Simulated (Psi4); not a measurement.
# AlF3 (SMILES F[Al](F)F) at wB97X/6-311+G(d,p)

What is the vertical singlet–triplet gap of AlF3 at wB97X/6-311+G**? 

The calculation is run with Psi4 1.11.

## 1. The structure to begin with

AlF3: 4 atoms, total charge 0, spin state singlet. SMILES: `F[Al](F)F`. Geometry: relaxed at PBE0-D4/def2-TZVP.

Bond lengths: F1–Al2 1.629 Å, Al2–F3 1.629 Å, Al2–F4 1.629 Å. Angles: F1–Al2–F3 120.0°, F1–Al2–F4 120.0°, F3–Al2–F4 120.0°.

## 2. A single-point energy at wB97X/6-311+G(d,p)

The input, job.py:

```python
import psi4

psi4.set_memory('2200 MB')
psi4.set_num_threads(1)
psi4.core.set_output_file('alf3.out', False)

geom = psi4.geometry("""
F      1.62404953    -1.36549720     2.23019808
Al     0.00000000    -0.00001890     0.00000000
F     -2.72260402    -1.15751394    -0.85058463
F      1.09855449     2.52303004    -1.37957566
units au
symmetry c1
""")

options = {'basis': '6-311+G**', 'puream': True, 'e_convergence': 1e-09, 'd_convergence': 1e-08, 'scf_type': 'pk', 'dft_radial_points': 99, 'dft_spherical_points': 590}
psi4.set_options(options)

e, wfn = psi4.energy('WB97X', molecule=geom, return_wfn=True)
psi4.oeprop(wfn, 'MAYER_INDICES', 'MULLIKEN_CHARGES', 'QUADRUPOLE')
print(f'WB97X energy: {e:.10f} Eh')
for k, v in sorted(psi4.core.scalar_variables().items()):
    print(f'{k:45s} {v:18.10f}')
```

The run is started by

```console
$ python job.py
```

alf3.out:

```text
[...]
  Running in c1 symmetry.
[...]
  Nuclear repulsion =  159.600526173030318
[...]
  Multiplicity = 1
[...]
  Nalpha       = 20
  Nbeta        = 20
[...]
    Number of basis functions: 96
[...]
   @RKS iter   1:  -542.00974597835807   -9.52845e-01   8.55239e-03 ADIIS/DIIS
[...]
   @RKS iter  10:  -542.20910178437555   -3.29692e-12   8.01280e-09 DIIS
[...]
    Orbital Energies [Eh]
    ---------------------
    Doubly Occupied:
       1A    -56.121294     2A    -24.736465     3A    -24.736465
       4A    -24.736455     5A     -4.323851     6A     -2.877523
       7A     -2.872444     8A     -2.872443     9A     -1.317946
      10A     -1.304919    11A     -1.304918    12A     -0.636339
      13A     -0.593209    14A     -0.593208    15A     -0.573103
      16A     -0.559255    17A     -0.559254    18A     -0.550985
      19A     -0.550984    20A     -0.530672
[...]
  @RKS Final Energy:  -542.20910178437555
   => Energetics <=
    Nuclear Repulsion Energy =            159.6005261730303175
    One-Electron Energy =               -1073.8387427894722350
    Two-Electron Energy =                 409.1180174572368173
    DFT Exchange-Correlation Energy =     -37.0889026251703697
    Empirical Dispersion Energy =           0.0000000000000000
    VV10 Nonlocal Energy =                  0.0000000000000000
    Total Energy =                       -542.2091017843755480
[...]
 Multipole Moments:
 ------------------------------------------------------------------------------------
     Multipole            Electronic (a.u.)      Nuclear  (a.u.)        Total (a.u.)
 ------------------------------------------------------------------------------------
 L = 1.  Multiply by 2.5417464519 to convert [e a0] to [Debye]
 Dipole X            :         -0.0000004            0.0000000           -0.0000004
 Dipole Y            :         -0.0000395           -0.0000037           -0.0000432
 Dipole Z            :         -0.0000209           -0.0000019           -0.0000227
 Magnitude           :                                                    0.0000488
 L = 2.  Multiply by 1.3450342976 to convert [e a0^2] to [Debye ang]
 Quadrupole XX       :       -123.1591312          101.3123834          -21.8467478
 Quadrupole XY       :        -35.3454518           33.3495270           -1.9959249
[...]
  Mulliken Charges: (a.u.)
   Center  Symbol    Alpha    Beta     Spin     Total
       1     F     4.64370  4.64370  0.00000 -0.28740
       2    AL     6.06891  6.06891  0.00000  0.86218
       3     F     4.64370  4.64370  0.00000 -0.28739
       4     F     4.64370  4.64370  0.00000 -0.28739
   Total alpha = 20.00000, Total beta = 20.00000, Total charge =  0.00000
  Mayer Bond Indices:
[...]
```

The script printed:

```text
WB97X energy: -542.2091017844 Eh
CURRENT ENERGY                                   -542.2091017844
CURRENT REFERENCE ENERGY                         -542.2091017844
DD SOLVATION ENERGY                                 0.0000000000
DFT FUNCTIONAL TOTAL ENERGY                      -542.2091017844
DFT TOTAL ENERGY                                 -542.2091017844
DFT VV10 ENERGY                                     0.0000000000
DFT XC ENERGY                                     -37.0889026252
GRID ELECTRONS ALPHA                               19.9999997622
GRID ELECTRONS BETA                                19.9999997622
GRID ELECTRONS TOTAL                               39.9999995245
NUCLEAR REPULSION ENERGY                          159.6005261730
ONE-ELECTRON ENERGY                             -1073.8387427895
PCM POLARIZATION ENERGY                             0.0000000000
PE ENERGY                                           0.0000000000
SCF ITERATION ENERGY                             -542.2091017844
SCF ITERATIONS                                     10.0000000000
SCF TOTAL ENERGY                                 -542.2091017844
TWO-ELECTRON ENERGY                               409.1180174572
XC GRID RADIAL POINTS                              99.0000000000
XC GRID SPHERICAL POINTS                          590.0000000000
XC GRID TOTAL POINTS                           227429.0000000000
```

Run time: 19 s. Hardware: 1 thread of Intel Xeon at 2.50GHz (Skylake/Cascade Lake), shared host; peak memory 0.9 GiB.

## 3. The triplet

The input, input.in:

```
memory 2.2 GB

molecule geom {
  0 3
  F
  Al 1 r2
  F 2 r3 1 a3
  F 2 r4 1 a4 3 d4

  r2 = 1.628959
  r3 = 1.62896
  a3 = 120.00107
  r4 = 1.628957
  a4 = 119.99909
  d4 = 179.99852
  symmetry c1
}

set {
  basis 6-311+G**
  reference uks
  puream true
  e_convergence 1e-09
  d_convergence 1e-08
  scf_type pk
  dft_radial_points 99
  dft_spherical_points 590
  maxiter 100
}

e, wfn = energy('wb97x', return_wfn=True)
oeprop(wfn, 'MULLIKEN_CHARGES', 'DIPOLE', 'LOWDIN_CHARGES')
```

The run is started by

```console
$ psi4 input.in input.out -n 1
```

input.out, cut to the lines that bear on the results:

```text
[...]
  Running in c1 symmetry.
[...]
  Nuclear repulsion =  159.600555430135813
[...]
  Multiplicity = 3
[...]
  Nalpha       = 21
  Nbeta        = 19
[...]
    Number of basis functions: 96
[...]
   @UKS iter   1:  -541.79573951849738   -7.38800e-01   5.55834e-03 ADIIS/DIIS
[...]
   @UKS iter  14:  -541.87997075659302   -1.02318e-12   9.31448e-09 DIIS
[...]
   @S^2 Observed:                2.010598519E+00
[...]
  @UKS Final Energy:  -541.87997075659302
   => Energetics <=
    Nuclear Repulsion Energy =            159.6005554301358131
    One-Electron Energy =               -1072.1098556573929272
    Two-Electron Energy =                 407.5868867439724568
    DFT Exchange-Correlation Energy =     -36.9575572733084456
    Empirical Dispersion Energy =           0.0000000000000000
    VV10 Nonlocal Energy =                  0.0000000000000000
    Total Energy =                       -541.8799707565930248
[...]
 Multipole Moments:
 ------------------------------------------------------------------------------------
     Multipole            Electronic (a.u.)      Nuclear  (a.u.)        Total (a.u.)
 ------------------------------------------------------------------------------------
 L = 1.  Multiply by 2.5417464519 to convert [e a0] to [Debye]
 Dipole X            :          0.0001043           -0.0000034            0.0001009
 Dipole Y            :          0.0000231           -0.0000024            0.0000208
 Dipole Z            :         -0.0000086           -0.0000003           -0.0000089
 Magnitude           :                                                    0.0001033
[...]
  Mulliken Charges: (a.u.)
   Center  Symbol    Alpha    Beta     Spin     Total
       1     F     4.56645  4.33288  0.23356  0.10067
       2    AL     7.30066  6.00133  1.29933 -0.30200
       3     F     4.56644  4.33290  0.23355  0.10066
       4     F     4.56645  4.33289  0.23356  0.10067
   Total alpha = 21.00000, Total beta = 19.00000, Total charge =  0.00000
  Lowdin Charges: (a.u.)
   Center  Symbol    Alpha    Beta     Spin     Total
       1     F     4.81793  4.35318  0.46475 -0.17111
       2    AL     6.54622  5.94044  0.60578  0.51335
[...]
```

It took 35 s on 1 thread of Intel Xeon at 2.50GHz (Skylake/Cascade Lake), shared host; peak memory 0.9 GiB.

## 4. Results

Level: wB97X/6-311+G**.

| quantity | value |
| --- | --- |
| singlet: total energy | -542.20910 Eh |
| singlet: dipole moment | 0.00 D |
| singlet: HOMO energy | -14.44 eV |
| singlet: LUMO energy | 0.20 eV |
| singlet: HOMO–LUMO gap | 14.64 eV |
| triplet: total energy | -541.87997 Eh |
| triplet: dipole moment | 0.00 D |
| triplet: HOMO energy (highest over α and β) | -5.96 eV |
| triplet: ⟨S²⟩ | 2.011 |
| vertical energy of the triplet above the singlet | 8.956 eV |

What this shows: At this shape the triplet lies 8.96 eV (864 kJ/mol) above the singlet.
